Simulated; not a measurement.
**KF (SMILES [F][K]) at PBE0/STO-3G**

Aim: the electronic atomisation energy of KF at PBE0/STO-3G, from 3 runs. 

Program for the calculation: unnamed code.

29 further runs of the same task are left out: 5 that didn't finish, 24 set aside as unsound or not needed.

## 1. Starting point

KF has 2 atoms, charge 0, and is taken as a singlet. SMILES: `[F][K]`. The coordinates come from a PBE0-D4/def2-TZVP relaxation.

Bond lengths: F1–K2 2.188 Å.

## 2. A single-point energy at PBE0/STO-3G

Contents of input.yaml:

```yaml
crystal:
  periodic: [false, false, false]
  atoms:
    - {symbol: F, position_ang: [0.946100, -0.362400, 0.470400]}
    - {symbol: K, position_ang: [-0.916600, 0.302200, -0.466300]}
basis:
  gaussian:
    orbitals: STO-3G
total_charge: 0
hamiltonian:
  xc: {name: PBE0}
accuracy: high
```

The run is started by

```console
$ dft run input.yaml --threads 1 --pin off --max-ram 2610MiB --events-out events.jsonl --progress --plain --runs-dir runs
```

What it wrote:

```text
Warning: RAYON_NUM_THREADS=1 ignored (pool sized by the plan → 1); use --threads N
Functional definition: PBE0
  name "PBE0"
  parameter a = 0.25
  parameter kappa = 0.804
  parameter beta = 0.06672455060314922
  exchange = (1 - a)*pbe_x(kappa = kappa, mu = beta*pi^2/3) + a*exact_x
  correlation = pbe_c(beta = beta)
359 factors; integrals over basis functions are off by at most 1.7e-7 eV
mean field evaluation 1: about -18823.4895 eV, gradient 1.8e1 eV
mean field evaluation 2: about -18595.9818 eV, gradient 2.3e2 eV
mean field evaluation 4: about -18797.7382 eV, gradient 9.7e1 eV
mean field evaluation 8: about -18826.8450 eV, gradient 4.9e-2 eV
mean field evaluation 16: about -18826.8527 eV, gradient 4.1e-9 eV
mean field -18826.85270358 eV, -691.8740755573 hartree, gradient 5.5e-9 eV, S^2 0.000000; 0 other end points of the search recorded, 0 dependent functions left out
reference -18826.85270519 eV, -691.8740756165 hartree; 14, 14 occupied and 4, 4 virtual orbitals, 359 factors
Total energy: -18826.85270519 eV, -691.8740756165 hartree
```

Wall time 1.1 s (1 thread of Arm Neoverse V1, shared host); peak memory 0.1 GiB.

## 3. The F atom, same level

Contents of job.yaml:

```yaml
crystal:
  periodic: [false, false, false]
  atoms:
    - {symbol: F, position_ang: [0.000000, 0.000000, 0.000000]}
basis:
  gaussian:
    orbitals: STO-3G
magnetization:
  spin_polarized: true
  initial_magnetization: 1
hamiltonian:
  xc: {name: PBE0}
accuracy: high
```

Run the same way, it converges to -98.20282 Eh (log not shown).

## 4. The K atom, same level

Contents of in.yaml:

```yaml
crystal:
  periodic: [false, false, false]
  atoms:
    - symbol: K
      position_ang: [0.000000, 0.000000, 0.000000]
basis:
  gaussian:
    orbitals: STO-3G
magnetization:
  spin_polarized: true
  initial_magnetization: 1
hamiltonian:
  xc: {name: PBE0}
accuracy: high
```

Run the same way, it converges to -593.60588 Eh (log not shown).

## 5. Results

At PBE0/STO-3G:

| quantity | value |
| --- | --- |
| molecule: total energy | -691.87408 Eh |
| F atom: total energy | -98.20282 Eh |
| F atom: ⟨S²⟩ | 0.750 |
| K atom: total energy | -593.60588 Eh |
| K atom: ⟨S²⟩ | 0.750 |
| electronic atomisation energy | 1.779 eV |

Taking the molecule apart into free atoms costs 1.78 eV (41 kcal/mol), before zero-point energy and without spin-orbit coupling. In a minimal basis such a difference can be off by several eV, whatever the method.
